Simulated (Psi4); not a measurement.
**B2PLYP/def2-TZVP (core potential, density fitting for correlation) run of GeTe (SMILES [Ge][Te])**

Aim: the vertical ionisation energy of GeTe at B2PLYP/def2-TZVP (core potential, density fitting for correlation), from 2 runs. 

The results are computed with Psi4 1.11.

## Step 1: The system as given

The species is GeTe (2 atoms), meant as a singlet with charge 0. As SMILES, `[Ge][Te]`. The bond length is the measured one.

Bond lengths: Ge1–Te2 2.340 Å.

## Step 2: A single-point energy at B2PLYP/def2-TZVP (core potential, density fitting for correlation)

Contents of calc.py:

```python
import psi4

psi4.set_memory(1600000000)
psi4.set_num_threads(1)
psi4.core.set_output_file('run.log', False)

geom = psi4.geometry("""
Ge     0.000000     0.000000     0.000000
Te     0.000000     0.000000     2.340165
units angstrom
symmetry c1
""")

psi4.set_options({
    'basis': 'def2-TZVP',
    'puream': True,
    'e_convergence': 1e-09,
    'd_convergence': 1e-08,
    'scf_type': 'pk',
    'dft_radial_points': 99,
    'dft_spherical_points': 590,
    'num_frozen_docc': 13,
})

E, wfn = psi4.energy('b2plyp', molecule=geom, return_wfn=True)
print(f'total energy {E:.8f} hartree = {E * 27.211386:.5f} eV')
```

On the command line:

```sh
python calc.py
```

run.log:

```text
[...]
    !!!  WARNING: ECP capability is in beta. Please check occupations closely.  !!!
[...]
  Running in c1 symmetry.
[...]
  Nuclear repulsion =  173.666428561473225
[...]
  Multiplicity = 1
[...]
  Nalpha       = 28
  Nbeta        = 28
[...]
    Number of basis functions: 98
[...]
   @RKS iter   1: -2342.85705869586945   -4.38487e+00   2.96197e-02 ADIIS/DIIS
[...]
   @RKS iter  13: -2344.30394979135508   -5.91172e-12   9.50627e-09 DIIS
[...]
    Orbital Energies [Eh]
    ---------------------
    Doubly Occupied:
       1A   -401.493948     2A    -50.795502     3A    -45.135467
       4A    -45.135467     5A    -45.133279     6A     -6.650809
       7A     -6.605168     8A     -4.740555     9A     -4.740555
      10A     -4.734251    11A     -4.666696    12A     -4.666696
      13A     -4.666521    14A     -1.723490    15A     -1.721451
      16A     -1.721451    17A     -1.721242    18A     -1.721242
      19A     -1.418507    20A     -1.418507    21A     -1.412473
      22A     -1.412473    23A     -1.411727    24A     -0.704440
      25A     -0.499839    26A     -0.295199    27A     -0.281397
      28A     -0.281397
[...]
  @RKS Final Energy: -2344.30394979135508
   => Energetics <=
    Nuclear Repulsion Energy =            173.6664285614732250
    One-Electron Energy =               -3708.5838840789715505
    Two-Electron Energy =                1238.1920698673254719
    DFT Exchange-Correlation Energy =     -47.5785641411820421
    Empirical Dispersion Energy =           0.0000000000000000
    VV10 Nonlocal Energy =                  0.0000000000000000
    Total Energy =                      -2344.3039497913550804
[...]
 Multipole Moments:
 ------------------------------------------------------------------------------------
     Multipole            Electronic (a.u.)      Nuclear  (a.u.)        Total (a.u.)
 ------------------------------------------------------------------------------------
 L = 1.  Multiply by 2.5417464519 to convert [e a0] to [Debye]
 Dipole X            :          0.0000006            0.0000000            0.0000006
 Dipole Y            :          0.0000001            0.0000000            0.0000001
 Dipole Z            :         51.0954990          -51.6995702           -0.6040713
 Magnitude           :                                                    0.6040713
[...]
```

The script printed:

```text
total energy -2344.52451466 hartree = -63797.76155 eV
```

Wall time 5.4 s (1 thread of Intel Xeon 6975P-C (Granite Rapids), shared host); peak memory 0.66 GiB.

## Step 3: The doublet cation, same level

Contents of calc.dat:

```
memory 1600 mb

molecule m {
  1 2
  Ge     0.000000     0.000000     0.000000
  Te     0.000000     0.000000     2.340165
  symmetry c1
  no_reorient
  no_com
}

set basis def2-TZVP
set reference uks
set puream true
set e_convergence 1e-09
set d_convergence 1e-08
set scf_type pk
set dft_radial_points 99
set dft_spherical_points 590
set num_frozen_docc 13
set maxiter 100

E, wfn = energy("b2plyp", return_wfn=True)
```

On the command line:

```sh
psi4 -i calc.dat -o calc.out -n 1
```

calc.out:

```text
[...]
    !!!  WARNING: ECP capability is in beta. Please check occupations closely.  !!!
[...]
  Running in c1 symmetry.
[...]
  Nuclear repulsion =  173.666428561473225
[...]
  Multiplicity = 2
[...]
  Nalpha       = 28
  Nbeta        = 27
[...]
    Number of basis functions: 98
[...]
   @UKS iter   1: -2342.75421197615424   -4.07351e+00   2.86278e-02 DIIS/ADIIS
[...]
   @UKS iter  19: -2343.98496543517604   -2.68301e-11   4.17266e-09 DIIS
[...]
   @S^2 Observed:                7.571543308E-01
[...]
    Orbital Energies [Eh]
    ---------------------
    Alpha Occupied:
       1A   -401.738779     2A    -51.039509     3A    -45.380083
       4A    -45.378918     5A    -45.376994     6A     -6.894987
       7A     -6.866519     8A     -4.986437     9A     -4.982635
      10A     -4.977247    11A     -4.936844    12A     -4.923910
      13A     -4.922621    14A     -1.990298    15A     -1.987310
      16A     -1.985234    17A     -1.976665    18A     -1.975305
      19A     -1.663089    20A     -1.662713    21A     -1.657731
      22A     -1.654714    23A     -1.654373    24A     -0.972193
      25A     -0.738861    26A     -0.554367    27A     -0.524764
      28A     -0.520130
    Alpha Virtual:
[...]
  @UKS Final Energy: -2343.98496543517604
   => Energetics <=
    Nuclear Repulsion Energy =            173.6664285614732250
    One-Electron Energy =               -3694.6666702656225425
    Two-Electron Energy =                1224.4844699737609517
    DFT Exchange-Correlation Energy =     -47.4691937047883599
    Empirical Dispersion Energy =           0.0000000000000000
    VV10 Nonlocal Energy =                  0.0000000000000000
    Total Energy =                      -2343.9849654351764912
[...]
 Multipole Moments:
 ------------------------------------------------------------------------------------
     Multipole            Electronic (a.u.)      Nuclear  (a.u.)        Total (a.u.)
 ------------------------------------------------------------------------------------
 L = 1.  Multiply by 2.5417464519 to convert [e a0] to [Debye]
 Dipole X            :         -0.0000015            0.0000000           -0.0000015
 Dipole Y            :         -0.0000002            0.0000000           -0.0000002
 Dipole Z            :       -104.1455730          106.1345025            1.9889295
 Magnitude           :                                                    1.9889295
[...]
```

Run time: 9.3 s. Hardware: 1 thread of Intel Xeon 6975P-C (Granite Rapids), shared host; peak memory 0.65 GiB.

## Step 4: What came out

Level: B2PLYP/def2-TZVP (core potential, density fitting for correlation), 13 core orbitals frozen.

| quantity | value |
| --- | --- |
| singlet GeTe: total energy | -2344.52451 Eh |
| singlet GeTe: HOMO energy (SCF part's orbitals) | -7.66 eV |
| singlet GeTe: LUMO energy (SCF part's orbitals) | -1.53 eV |
| singlet GeTe: HOMO–LUMO gap (SCF part's orbitals) | 6.12 eV |
| doublet cation: total energy | -2344.18733 Eh |
| doublet cation: HOMO energy (SCF part's orbitals) (highest over α and β) | -13.81 eV |
| doublet cation: LUMO energy (SCF part's orbitals) (lowest over α and β) | -9.79 eV |
| doublet cation: ⟨S²⟩ | 0.757 |
| vertical ionisation energy (to the doublet cation) | 9.175 eV |

What this shows: Removing an electron at fixed nuclei costs 9.18 eV (885 kJ/mol). −ε(HOMO) before ionisation, 7.66 eV, is 1.52 eV below this ionisation energy.
